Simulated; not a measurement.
# HfSbH: one candidate of a structure search

Where does this trial cell of HfSbH go when cell and atoms are let free?

Computed with an electronic-structure code (DFT PBE, scalar-relativistic, plane waves, PAW, unless a step's input says otherwise).

2 further runs of the same task are left out: 1 that didn't finish, 1 set aside as unsound or not needed.

## Step 1: The starting structure

It takes space group P4/mmm (No. 123, tetragonal). Conventional cell: a = 3.678 Å, b = 3.678 Å, c = 4.417 Å, α = 90.00°, β = 90.00°, γ = 90.00°. Around Hf (site symmetry 4/mmm) lie 4 Sb at 2.60 Å. Sb (site symmetry 4/mmm) is surrounded by 2 H at 2.21 Å. Around H (site symmetry 4/mmm) lie 2 Sb at 2.21 Å.

Structure file:

```
CELL_PARAMETERS angstrom
3.67781 0.00000 0.00000
0.00000 3.67781 0.00000
0.00000 0.00000 4.41726
ATOMIC_POSITIONS crystal
Hf 0.00000 0.00000 0.50000
Sb 0.50000 0.50000 0.50000
H 0.50000 0.50000 0.00000
```

Recipe of the guess: random cell by space group and Wyckoff sites (P4/mmm, No. 123). The dimensions are guesses.

## Step 2: A first look at the guess

Input file input.yaml:

```yaml
crystal:
  lattice:
    - [3.67781087, 0.0, 0.0]
    - [0.0, 3.67781087, 0.0]
    - [0.0, 0.0, 4.41726288]
  atoms:
    - { symbol: Hf, position: [0.0, 0.0, 0.5] }
    - { symbol: Sb, position: [0.5, 0.5, 0.5] }
    - { symbol: H, position: [0.5, 0.5, 0.0] }
basis:
  ecutwfc: 420
kpoints:
  mp_grid: { grid: [6, 6, 4] }
hamiltonian:
  xc: pbe
scf:
  occupations: { method: gaussian, width: 0.1 }
  lower_state_search: "off"
output:
  forces: true
  stress: true
  eigenvalues: true
```

On the command line:

```sh
dft run input.yaml --threads 1 --pin off --max-ram 2048MiB --backend cpu --events-out ev --progress --plain --runs-dir out
```

The program printed, cut to the lines that bear on the results:

```text
[...]
SCF converged after 9 iterations
Free energy (F): -22218.300235 eV
[...]
E sigma→0 (E₀):  -22218.288857 eV
Entropy (-TS):   -0.022757 eV (-7.586 meV/atom)
Fermi energy:    12.427632 eV
[...]
--- Forces (eV/Å), atoms counted from 1 ---
  atom   1  Hf    -0.00000000     0.00000000     0.00000000
  atom   2  Sb     0.00000000     0.00000000     0.00000000
  atom   3  H      0.00000000     0.00000000     0.00000000
[...]
--- Stress (GPa, compression-positive) ---
       32.138937       0.000000       0.000000
        0.000000      32.138937       0.000000
        0.000000       0.000000      -7.305380
  P = ⅓ Tr σ = 18.9908 GPa (189.908 kbar)
--- Band table (eV; the first three rows and the last of 30) ---
  k-point 0: bands = ["-50.1749", "-18.9370", "-18.9370", "-18.9216", "-16.8942", "-16.8269", "-16.7881", "-16.7693", "-16.7693", "-0.1691", "-0.1568", "-0.1568", "-0.1361", "-0.1266", "-0.0996", "-0.0996", "0.2667", "9.3200", "10.3862", "10.4285", "12.6690", "12.6690", "13.2650", [...]
[...]
```

It took 3.3 s on 1 thread of AMD EPYC 7B13 (Zen 3), shared host; peak memory 0.42 GiB.

Read-out: pressure 19.0 GPa, largest force 0.00 eV/Å, gap on this mesh none (metal). A guess like this is first relaxed loosely on the coarse mesh.

(Part 1 of 3 ends here.)
